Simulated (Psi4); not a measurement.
# PBE/6-31G(d) (Coulomb fitting set, spherical functions, sweep point 1) run of Li2F2 ((LiF)2 ring)

Aim: the vertical electron affinity of Li2F2 ((LiF)2 ring) at PBE/6-31G* (Coulomb fitting set, spherical functions, sweep point 1), from 2 runs. 

Program for the calculation: Psi4 1.11.

## Step 1: Starting point

The species is Li2F2 (4 atoms), meant as a singlet with charge 0. Geometry: a GFN2-xTB relaxation, a rough one for these elements and not checked as a minimum.

Bond lengths: Li1–F2 1.697 Å, F2–Li3 1.701 Å, Li1–F4 1.699 Å, Li3–F4 1.698 Å. Angles: Li1–F2–Li3 84.9°, F2–Li1–F4 95.2°, F2–Li3–F4 95.1°, Li1–F4–Li3 84.9°.

## Step 2: A single-point energy at PBE/6-31G(d) (Coulomb fitting set, spherical functions, sweep point 1)

File job.py:

```python
import psi4

psi4.set_memory(1600000000)
psi4.set_num_threads(1)
psi4.core.set_output_file('run.log', False)

mol = psi4.geometry("""
0 1
Li     1.37776152     1.20804522     1.15382898
F      0.32202823     1.42251024    -1.86697382
Li    -1.37785601    -1.20993495    -1.15428251
F     -0.32191485    -1.42062051     1.86742736
units bohr
symmetry c1
""")

psi4.set_options({
    'basis': '6-31G*',
    'puream': True,
    'scf_type': 'df',
    'dft_radial_points': 99,
    'dft_spherical_points': 590,
    'df_basis_scf': 'def2-universal-jfit',
})

e, wfn = psi4.energy('pbe', return_wfn=True)
print('E =', round(e, 9))
for k, v in sorted(psi4.core.scalar_variables().items()):
    print(f'{k:45s} {v:18.10f}')
```

On the command line:

```
$ python job.py
```

run.log:

```text
[...]
  Running in c1 symmetry.
[...]
  Nuclear repulsion =   52.822149329025862
[...]
  Multiplicity = 1
[...]
  Nalpha       = 12
  Nbeta        = 12
[...]
    Number of basis functions: 56
[...]
   @DF-RKS iter   1:  -214.42594143231969   -5.65502e-01   1.53067e-02 DIIS/ADIIS
[...]
   @DF-RKS iter   8:  -214.68435700078618   -1.42078e-07   7.73365e-07 DIIS
[...]
    Orbital Energies [Eh]
    ---------------------
    Doubly Occupied:
       1A    -24.142564     2A    -24.142481     3A     -1.808664
       4A     -1.805972     5A     -0.932656     6A     -0.926070
       7A     -0.275296     8A     -0.269173     9A     -0.260986
      10A     -0.257488    11A     -0.233672    12A     -0.226429
[...]
  @DF-RKS Final Energy:  -214.68435700078618
   => Energetics <=
    Nuclear Repulsion Energy =             52.8221493290258621
    One-Electron Energy =                -406.8420524640433769
    Two-Electron Energy =                 163.9982779878818633
    DFT Exchange-Correlation Energy =     -24.6627318536505520
    Empirical Dispersion Energy =           0.0000000000000000
    VV10 Nonlocal Energy =                  0.0000000000000000
    Total Energy =                       -214.6843570007861786
[...]
 Multipole Moments:
 ------------------------------------------------------------------------------------
     Multipole            Electronic (a.u.)      Nuclear  (a.u.)        Total (a.u.)
 ------------------------------------------------------------------------------------
 L = 1.  Multiply by 2.5417464519 to convert [e a0] to [Debye]
 Dipole X            :         -0.0005735            0.0000491           -0.0005244
 Dipole Y            :         -0.0037773            0.0008933           -0.0028840
 Dipole Z            :         -0.0010376            0.0002144           -0.0008232
 Magnitude           :                                                    0.0030447
[...]
```

The script printed:

```text
E = -214.684357001
CURRENT ENERGY                                   -214.6843570008
CURRENT REFERENCE ENERGY                         -214.6843570008
DD SOLVATION ENERGY                                 0.0000000000
DFT FUNCTIONAL TOTAL ENERGY                      -214.6843570008
DFT TOTAL ENERGY                                 -214.6843570008
DFT VV10 ENERGY                                     0.0000000000
DFT XC ENERGY                                     -24.6627318537
GRID ELECTRONS ALPHA                               12.0000030199
GRID ELECTRONS BETA                                12.0000030199
GRID ELECTRONS TOTAL                               24.0000060398
NUCLEAR REPULSION ENERGY                           52.8221493290
ONE-ELECTRON ENERGY                              -406.8420524640
PCM POLARIZATION ENERGY                             0.0000000000
PE ENERGY                                           0.0000000000
SCF ITERATION ENERGY                             -214.6843570008
SCF ITERATIONS                                      8.0000000000
SCF TOTAL ENERGY                                 -214.6843570008
TWO-ELECTRON ENERGY                               163.9982779879
XC GRID RADIAL POINTS                              99.0000000000
XC GRID SPHERICAL POINTS                          590.0000000000
XC GRID TOTAL POINTS                           222526.0000000000
```

Run time: 3 s. Hardware: 1 thread of AMD EPYC 9R45 (Zen 5), shared host; peak memory 0.54 GiB.

## Step 3: The doublet anion, same level

File job.py:

```python
import psi4

psi4.set_memory('1600 MB')
psi4.set_num_threads(1)
psi4.core.set_output_file('output.dat', False)

molecule = psi4.geometry("""
-1 2
Li     1.37776152     1.20804522     1.15382898
F      0.32202823     1.42251024    -1.86697382
Li    -1.37785601    -1.20993495    -1.15428251
F     -0.32191485    -1.42062051     1.86742736
units au
symmetry c1
""")

options = {'basis': '6-31G*', 'reference': 'uks', 'puream': True, 'scf_type': 'df', 'dft_radial_points': 99, 'dft_spherical_points': 590, 'df_basis_scf': 'def2-universal-jfit', 'maxiter': 150}
psi4.set_options(options)

E = psi4.energy('pbe')
print(f'total energy {E:.8f} hartree = {E * 27.211386:.5f} eV')
for k, v in sorted(psi4.core.scalar_variables().items()):
    print(f'{k:45s} {v:18.10f}')
```

On the command line:

```
$ python job.py
```

output.dat:

```text
[...]
  Running in c1 symmetry.
[...]
  Nuclear repulsion =   52.822149329025862
[...]
  Multiplicity = 2
[...]
  Nalpha       = 13
  Nbeta        = 12
[...]
    Number of basis functions: 56
[...]
   @DF-UKS iter   1:  -214.35798237702733   -4.97543e-01   1.57771e-02 ADIIS/DIIS
[...]
   @DF-UKS iter  14:  -214.67391864161115   -1.41158e-08   2.78533e-07 DIIS
[...]
   @S^2 Observed:                7.502186526E-01
[...]
    Orbital Energies [Eh]
    ---------------------
    Alpha Occupied:
       1A    -23.991216     2A    -23.991148     3A     -1.632746
       4A     -1.629949     5A     -0.780123     6A     -0.773826
       7A     -0.123791     8A     -0.115724     9A     -0.107622
      10A     -0.106165    11A     -0.082106    12A     -0.076154
      13A      0.065519
    Alpha Virtual:
      14A      0.071091    15A      0.135424    16A      0.138571
      17A      0.152247    18A      0.154504    19A      0.177571
      20A      0.202842    21A      0.269400    22A      0.282499
      23A      0.306312    24A      0.307607    25A      0.334257
[...]
  @DF-UKS Final Energy:  -214.67391864161115
   => Energetics <=
    Nuclear Repulsion Energy =             52.8221493290258621
    One-Electron Energy =                -410.5575598006602718
    Two-Electron Energy =                 167.8290903646922061
    DFT Exchange-Correlation Energy =     -24.7675985346689700
    Empirical Dispersion Energy =           0.0000000000000000
    VV10 Nonlocal Energy =                  0.0000000000000000
    Total Energy =                       -214.6739186416111522
[...]
 Multipole Moments:
 ------------------------------------------------------------------------------------
     Multipole            Electronic (a.u.)      Nuclear  (a.u.)        Total (a.u.)
 ------------------------------------------------------------------------------------
 L = 1.  Multiply by 2.5417464519 to convert [e a0] to [Debye]
 Dipole X            :          0.0025748            0.0000491            0.0026240
 Dipole Y            :          0.0018010            0.0008933            0.0026943
 Dipole Z            :          0.0026692            0.0002144            0.0028836
 Magnitude           :                                                    0.0047391
[...]
```

On the terminal:

```text
total energy -214.67391864 hartree = -5841.57486 eV
CURRENT ENERGY                                   -214.6739186416
CURRENT REFERENCE ENERGY                         -214.6739186416
DD SOLVATION ENERGY                                 0.0000000000
DFT FUNCTIONAL TOTAL ENERGY                      -214.6739186416
DFT TOTAL ENERGY                                 -214.6739186416
DFT VV10 ENERGY                                     0.0000000000
DFT XC ENERGY                                     -24.7675985347
GRID ELECTRONS ALPHA                               13.0000029985
GRID ELECTRONS BETA                                12.0000030079
GRID ELECTRONS TOTAL                               25.0000060064
NUCLEAR REPULSION ENERGY                           52.8221493290
ONE-ELECTRON ENERGY                              -410.5575598007
PCM POLARIZATION ENERGY                             0.0000000000
PE ENERGY                                           0.0000000000
SCF ITERATION ENERGY                             -214.6739186416
SCF ITERATIONS                                     14.0000000000
SCF TOTAL ENERGY                                 -214.6739186416
TWO-ELECTRON ENERGY                               167.8290903647
XC GRID RADIAL POINTS                              99.0000000000
XC GRID SPHERICAL POINTS                          590.0000000000
XC GRID TOTAL POINTS                           222526.0000000000
```

It took 6.3 s on 1 thread of AMD EPYC 9R45 (Zen 5), shared host; peak memory 0.54 GiB.

## Step 4: Summary of results

At PBE/6-31G* (Coulomb fitting set, spherical functions, sweep point 1):

| quantity | value |
| --- | --- |
| singlet Li2F2: total energy | -214.68436 Eh |
| singlet Li2F2: dipole moment | 0.01 D |
| singlet Li2F2: HOMO energy | -6.16 eV |
| singlet Li2F2: LUMO energy | -0.87 eV |
| singlet Li2F2: HOMO–LUMO gap | 5.29 eV |
| doublet anion: total energy | -214.67392 Eh |
| doublet anion: HOMO energy (highest over α and β) | 1.78 eV |
| doublet anion: LUMO energy (lowest over α and β) | 1.93 eV |
| doublet anion: ⟨S²⟩ | 0.750 |
| vertical electron affinity (to the doublet anion) | -0.284 eV |

In words: The anion lies 0.28 eV (27.4 kJ/mol) above the neutral: the electron isn't bound at this level, and such a value depends on the basis. Without diffuse functions anions come out too high. The HOMO (doublet anion) lies at positive energy, 1.78 eV, as semi-local functionals often give for anions; only total energies tell whether the electron is bound.
